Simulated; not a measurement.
**UPBE/3-21G run of HP (SMILES [PH])**

Aim: the electronic atomisation energy of HP at UPBE/3-21G, from 3 runs. 

The results are computed with an electronic-structure code.

### Step 1. Starting point

HP has 2 atoms, charge 0, and is taken as a triplet. As SMILES, `[PH]`. Geometry: a GFN2-xTB relaxation, a rough one for these elements and not checked as a minimum.

Bond lengths: P1–H2 1.399 Å.

### Step 2. The energy at UPBE/3-21G

input.yaml reads:

```yaml
crystal:
  periodic: [false, false, false]
  atoms:
    - {symbol: P, position_ang: [0.000000, 0.000000, 0.000000]}
    - {symbol: H, position_ang: [0.000000, 0.000000, 1.399070]}
basis:
  gaussian: {orbitals: 3-21G.json}
magnetization: {spin_polarized: true, initial_magnetization: 2}
hamiltonian: {xc: {name: PBE}}
accuracy: high
```

The basis set 3-21G is read from a file made from the Basis Set Exchange's data (not shown).

Run with:

```sh
dft run input.yaml --threads 1 --pin off --max-ram 2610MiB --events-out events.jsonl --progress --plain --runs-dir runs
```

Standard output:

```text
Warning: RAYON_NUM_THREADS=1 ignored (pool sized by the plan → 1); use --threads N
Functional definition: PBE
  name "PBE"
  parameter kappa = 0.804
  parameter beta = 0.06672455060314922
  exchange = pbe_x(kappa = kappa, mu = beta*pi^2/3)
  correlation = pbe_c(beta = beta)
277 factors; integrals over basis functions are off by at most 2.2e-9 eV
mean field evaluation 1: about -9250.8061 eV, gradient 3.6e0 eV
mean field evaluation 2: about -9250.8904 eV, gradient 2.3e0 eV
mean field evaluation 4: about -9250.9258 eV, gradient 1.2e-1 eV
mean field evaluation 8: about -9250.9200 eV, gradient 2.2e-3 eV
mean field -9250.92002003 eV, -339.9650402372 hartree, gradient 5.2e-8 eV, S^2 2.002588; 0 other end points of the search recorded, 0 dependent functions left out
reference -9250.92002175 eV, -339.9650403006 hartree; 9, 7 occupied and 6, 8 virtual orbitals, 277 factors
Total energy: -9250.92002175 eV, -339.9650403006 hartree
```

Run time: 0.6 s. Hardware: 1 thread of Arm Neoverse V1, shared host.

### Step 3. The H atom, same level

molecule.yaml reads:

```yaml
crystal:
  periodic: [false, false, false]
  atoms:
    - {symbol: H, position_ang: [0.000000, 0.000000, 0.000000]}
basis:
  gaussian: {orbitals: 3-21G.json}
accuracy: high
magnetization: {spin_polarized: true, initial_magnetization: 1}
hamiltonian: {xc: pbe}
```

The basis set 3-21G is read from a file made from the Basis Set Exchange's data (not shown).

Run the same way, it converges to -0.49439 Eh (log not shown).

### Step 4. The P atom, same level

input.yaml reads:

```yaml
crystal:
  periodic: [false, false, false]
  atoms:
    - symbol: P
      position_ang: [0.000000, 0.000000, 0.000000]
basis:
  gaussian: {orbitals: 3-21G.json}
accuracy: high
hamiltonian: {xc: {name: PBE}}
magnetization: {spin_polarized: true, initial_magnetization: 3}
```

The basis set 3-21G is read from a file made from the Basis Set Exchange's data (not shown).

Run the same way, it converges to -339.36605 Eh (log not shown).

### Step 5. Summary of results

At UPBE/3-21G:

| quantity | value |
| --- | --- |
| molecule: total energy | -339.96504 Eh |
| molecule: ⟨S²⟩ | 2.003 |
| H atom: total energy | -0.49439 Eh |
| H atom: ⟨S²⟩ | 0.750 |
| P atom: total energy | -339.36605 Eh |
| P atom: ⟨S²⟩ | 3.750 |
| electronic atomisation energy | 2.846 eV |

Taking the molecule apart into free atoms costs 2.85 eV (66 kcal/mol), before zero-point energy and without spin-orbit coupling.
